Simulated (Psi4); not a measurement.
# CCSD/6-31G(d) (spherical functions) run of CBr2Cl2 (dibromodichloromethane)

What is the energy change on altering one bond length of CBr2Cl2 (dibromodichloromethane) at CCSD/6-31G* (spherical functions)? 

The calculation is run with Psi4 1.11.

**1. The molecule**

CBr2Cl2 has 5 atoms, charge 0, and is taken as a singlet. As SMILES, `ClC(Cl)(Br)Br`. The shape is that of a PBE0-D4/def2-TZVP optimisation.

Bond lengths: Cl1–C2 1.755 Å, C2–Cl3 1.755 Å, C2–Br4 1.940 Å, C2–Br5 1.940 Å. Angles: Cl1–C2–Cl3 109.9°, Cl1–C2–Br4 109.5°, Cl1–C2–Br5 109.5°, Cl3–C2–Br4 109.5°, Cl3–C2–Br5 109.5°, Br4–C2–Br5 109.1°.

**2. A single-point energy at CCSD/6-31G(d) (spherical functions)**

cbr2cl2.xyz

```xyz
5
CBr2Cl2
Cl     0.575900    -0.931900     1.411700
C     -0.009600    -0.014800     0.034300
Cl    -1.436900     0.900100     0.488900
Br    -0.454900    -1.231600    -1.410000
Br     1.375400     1.204500    -0.566200
```

run.py

```python
import psi4

psi4.set_memory(1600000000)
psi4.set_num_threads(1)
psi4.set_output_file('output.dat', False)

with open('cbr2cl2.xyz') as f:
    atoms = ''.join(f.readlines()[2:])
mol = psi4.geometry('0 1\n' + atoms + 'symmetry c1')

psi4.set_options({
    'basis': '6-31G*',
    'reference': 'rhf',
    'puream': True,
    'e_convergence': 1e-09,
    'd_convergence': 1e-08,
    'scf_type': 'pk',
    'num_frozen_docc': 29,
})

e, wfn = psi4.energy("ccsd", return_wfn=True)
print(f'total energy {e:.8f} hartree = {e * 27.211386:.5f} eV')
for k, v in sorted(psi4.core.scalar_variables().items()):
    print(f'{k:45s} {v:18.10f}')
```

On the command line:

```bash
python run.py
```

output.dat:

```text
[...]
  Running in c1 symmetry.
[...]
  Nuclear repulsion =  851.445547359331613
[...]
  Multiplicity = 1
[...]
  Nalpha       = 55
  Nbeta        = 55
[...]
    Number of basis functions: 114
[...]
   @RHF iter   1: -6100.43873306233127   -2.85991e+00   1.46310e-02 DIIS/ADIIS
[...]
   @RHF iter  12: -6100.97632665504261   -5.45697e-12   2.89645e-09 DIIS
[...]
    Orbital Energies [Eh]
    ---------------------
    Doubly Occupied:
       1A   -490.053499     2A   -490.053491     3A   -104.861414
       4A   -104.861400     5A    -65.232275     6A    -65.232266
       7A    -58.591246     8A    -58.591239     9A    -58.589166
      10A    -58.589164    11A    -58.589159    12A    -58.589157
      13A    -11.480698    14A    -10.601261    15A    -10.601245
      16A     -9.891403    17A     -9.891393    18A     -8.069880
      19A     -8.069870    20A     -8.065833    21A     -8.065828
      22A     -8.065820    23A     -8.065815    24A     -7.505349
      25A     -7.505340    26A     -7.494312    27A     -7.494303
      28A     -7.494300    29A     -7.494292    30A     -3.226162
      31A     -3.226148    32A     -3.221274    33A     -3.221269
      34A     -3.221261    35A     -3.221260    36A     -3.209070
[...]
  @RHF Final Energy: -6100.97632665504261
   => Energetics <=
    Nuclear Repulsion Energy =            851.4455473593316128
    One-Electron Energy =              -10183.1920198403713584
    Two-Electron Energy =                3230.7701458259975880
    Total Energy =                      -6100.9763266550417029
[...]
 Multipole Moments:
 ------------------------------------------------------------------------------------
     Multipole            Electronic (a.u.)      Nuclear  (a.u.)        Total (a.u.)
 ------------------------------------------------------------------------------------
 L = 1.  Multiply by 2.5417464519 to convert [e a0] to [Debye]
 Dipole X            :          3.6931004           -3.6629118            0.0301886
 Dipole Y            :          0.0096953           -0.0096733            0.0000220
 Dipole Z            :         -8.0369807            7.9709653           -0.0660155
 Magnitude           :                                                    0.0725906
[...]
      * MP2 total energy                      = -6101.880366320761823
[...]
      * CCSD total energy                     = -6101.898958934156326
```

On the terminal:

```text
total energy -6101.89895893 hartree = -166041.12790 eV
CC D1 DIAGNOSTIC                                    0.0226753010
CC D2 DIAGNOSTIC                                    0.1573557195
CC NEW D1 DIAGNOSTIC                                0.0226753010
CC T1 DIAGNOSTIC                                    0.0076313122
CCSD CORRELATION ENERGY                            -0.9226322791
CCSD DOUBLES ENERGY                                -0.9226322791
CCSD ITERATIONS                                    15.0000000000
CCSD OPPOSITE-SPIN CORRELATION ENERGY              -0.6720761665
CCSD SAME-SPIN CORRELATION ENERGY                  -0.2505561127
CCSD SINGLES ENERGY                                 0.0000000000
CCSD TOTAL ENERGY                               -6101.8989589342
CURRENT CORRELATION ENERGY                         -0.9226322791
CURRENT ENERGY                                  -6101.8989589342
CURRENT REFERENCE ENERGY                        -6100.9763266550
DD SOLVATION ENERGY                                 0.0000000000
HF KINETIC ENERGY                                6100.0079169446
HF POTENTIAL ENERGY                            -12200.9842435997
HF TOTAL ENERGY                                 -6100.9763266550
HF VIRIAL RATIO                                     2.0001587555
MP2 CORRELATION ENERGY                             -0.9040396657
MP2 DOUBLES ENERGY                                 -0.9040396657
MP2 OPPOSITE-SPIN CORRELATION ENERGY               -0.6288705084
MP2 SAME-SPIN CORRELATION ENERGY                   -0.2751691574
MP2 SINGLES ENERGY                                 -0.0000000000
MP2 TOTAL ENERGY                                -6101.8803663208
NUCLEAR REPULSION ENERGY                          851.4455473593
ONE-ELECTRON ENERGY                            -10183.1920198404
PCM POLARIZATION ENERGY                             0.0000000000
PE ENERGY                                           0.0000000000
SCF ITERATION ENERGY                            -6100.9763266550
SCF ITERATIONS                                     12.0000000000
SCF TOTAL ENERGY                                -6100.9763266550
TWO-ELECTRON ENERGY                              3230.7701458260
```

It took 42 s on 1 thread of Intel Xeon 6975P-C (Granite Rapids), shared host; peak memory 1 GiB.

**3. The distorted shape at the same level**

cbr2cl2.xyz

```xyz
5
CBr2Cl2
Cl     0.160430    -1.297663     1.591837
C     -0.425070    -0.380563     0.214437
Cl    -1.852370     0.534337     0.669037
Br    -0.870370    -1.597363    -1.229863
Br     1.375400     1.204500    -0.566200
```

cbr2cl2.py

```python
import psi4

psi4.set_memory('1600 MB')
psi4.set_num_threads(1)
psi4.core.set_output_file('run.log', False)

with open('cbr2cl2.xyz') as f:
    atoms = ''.join(f.readlines()[2:])
m = psi4.geometry('0 1\n' + atoms + 'symmetry c1\nno_reorient\nno_com')

psi4.set_options({
    'basis': '6-31G*',
    'reference': 'rhf',
    'puream': True,
    'e_convergence': 1e-09,
    'd_convergence': 1e-08,
    'scf_type': 'pk',
    'num_frozen_docc': 29,
})

E = psi4.energy("ccsd")
print('E =', round(E, 9))
for k, v in sorted(psi4.core.scalar_variables().items()):
    print(f'{k:45s} {v:18.10f}')
```

On the command line:

```bash
python cbr2cl2.py
```

run.log:

```text
[...]
  Running in c1 symmetry.
[...]
  Nuclear repulsion =  781.022536781594681
[...]
  Multiplicity = 1
[...]
  Nalpha       = 55
  Nbeta        = 55
[...]
    Number of basis functions: 114
[...]
   @RHF iter   1: -6100.27624926659519   -3.20473e+00   1.49216e-02 ADIIS/DIIS
[...]
   @RHF iter  14: -6100.92323226035205   -7.27596e-12   5.94287e-09 DIIS
[...]
    Orbital Energies [Eh]
    ---------------------
    Doubly Occupied:
       1A   -490.071914     2A   -490.029405     3A   -104.881860
       4A   -104.881846     5A    -65.250363     6A    -65.206340
       7A    -58.609401     8A    -58.607264     9A    -58.607190
      10A    -58.565485    11A    -58.563387    12A    -58.563386
      13A    -11.513902    14A    -10.620779    15A    -10.620761
      16A     -9.909210    17A     -9.862925    18A     -8.089356
      19A     -8.089345    20A     -8.085337    21A     -8.085330
      22A     -8.085228    23A     -8.085222    24A     -7.523288
      25A     -7.512050    26A     -7.511754    27A     -7.475885
      28A     -7.465946    29A     -7.465939    30A     -3.244218
      31A     -3.239389    32A     -3.238983    33A     -3.226549
      34A     -3.226543    35A     -3.196509    36A     -3.192590
[...]
  @RHF Final Energy: -6100.92323226035205
   => Energetics <=
    Nuclear Repulsion Energy =            781.0225367815946811
    One-Electron Energy =              -10042.2498779963680136
    Two-Electron Energy =                3160.3041089544217357
    Total Energy =                      -6100.9232322603511420
[...]
 Multipole Moments:
 ------------------------------------------------------------------------------------
     Multipole            Electronic (a.u.)      Nuclear  (a.u.)        Total (a.u.)
 ------------------------------------------------------------------------------------
 L = 1.  Multiply by 2.5417464519 to convert [e a0] to [Debye]
 Dipole X            :         25.1558613          -25.7708566           -0.6149953
 Dipole Y            :         54.2346423          -54.8211911           -0.5865488
 Dipole Z            :         43.9064462          -43.7296326            0.1768136
 Magnitude           :                                                    0.8680563
[...]
      * MP2 total energy                      = -6101.838099269309168
[...]
      * CCSD total energy                     = -6101.857441781534362
```

The script printed:

```text
E = -6101.857441782
CC D1 DIAGNOSTIC                                    0.0554740302
CC D2 DIAGNOSTIC                                    0.2412004291
CC NEW D1 DIAGNOSTIC                                0.0554740302
CC T1 DIAGNOSTIC                                    0.0101906297
CCSD CORRELATION ENERGY                            -0.9342095211
CCSD DOUBLES ENERGY                                -0.9342095211
CCSD ITERATIONS                                    19.0000000000
CCSD OPPOSITE-SPIN CORRELATION ENERGY              -0.6857508915
CCSD SAME-SPIN CORRELATION ENERGY                  -0.2484586296
CCSD SINGLES ENERGY                                 0.0000000000
CCSD TOTAL ENERGY                               -6101.8574417815
CURRENT CORRELATION ENERGY                         -0.9342095211
CURRENT ENERGY                                  -6101.8574417815
CURRENT REFERENCE ENERGY                        -6100.9232322604
DD SOLVATION ENERGY                                 0.0000000000
HF KINETIC ENERGY                                6099.4114544337
HF POTENTIAL ENERGY                            -12200.3346866941
HF TOTAL ENERGY                                 -6100.9232322604
HF VIRIAL RATIO                                     2.0002478563
MP2 CORRELATION ENERGY                             -0.9148670089
MP2 DOUBLES ENERGY                                 -0.9148670089
MP2 OPPOSITE-SPIN CORRELATION ENERGY               -0.6395982586
MP2 SAME-SPIN CORRELATION ENERGY                   -0.2752687503
MP2 SINGLES ENERGY                                 -0.0000000000
MP2 TOTAL ENERGY                                -6101.8380992693
NUCLEAR REPULSION ENERGY                          781.0225367816
ONE-ELECTRON ENERGY                            -10042.2498779964
PCM POLARIZATION ENERGY                             0.0000000000
PE ENERGY                                           0.0000000000
SCF ITERATION ENERGY                            -6100.9232322604
SCF ITERATIONS                                     14.0000000000
SCF TOTAL ENERGY                                -6100.9232322604
TWO-ELECTRON ENERGY                              3160.3041089544
```

It took 50 s on 1 thread of Intel Xeon 6975P-C (Granite Rapids), shared host; peak memory 1 GiB.

**4. Summary of results**

At CCSD/6-31G* (spherical functions), 29 core orbitals frozen:

| quantity | value |
| --- | --- |
| first shape: total energy | -6101.89896 Eh |
| first shape: HOMO energy (Hartree–Fock orbitals) | -11.46 eV |
| first shape: LUMO energy (Hartree–Fock orbitals) | 1.57 eV |
| first shape: HOMO–LUMO gap (Hartree–Fock orbitals) | 13.03 eV |
| first shape: correlation energy (29 core orbitals frozen) | -922.6 mEh |
| first shape: T1 diagnostic | 0.008 |
| distorted shape: total energy | -6101.85744 Eh |
| distorted shape: HOMO energy (Hartree–Fock orbitals) | -11.12 eV |
| distorted shape: LUMO energy (Hartree–Fock orbitals) | -1.16 eV |
| distorted shape: HOMO–LUMO gap (Hartree–Fock orbitals) | 9.96 eV |
| distorted shape: correlation energy (29 core orbitals frozen) | -934.2 mEh |
| distorted shape: T1 diagnostic | 0.010 |
| energy change with the C2–Br5 bond stretched from 1.940 to 2.523 Å | 1.130 eV |

What this shows: With the C2–Br5 bond stretched from 1.940 to 2.523 Å the energy rises by 1.13 eV (26 kcal/mol). The first shape isn't relaxed at this level, so the change isn't measured from a minimum.
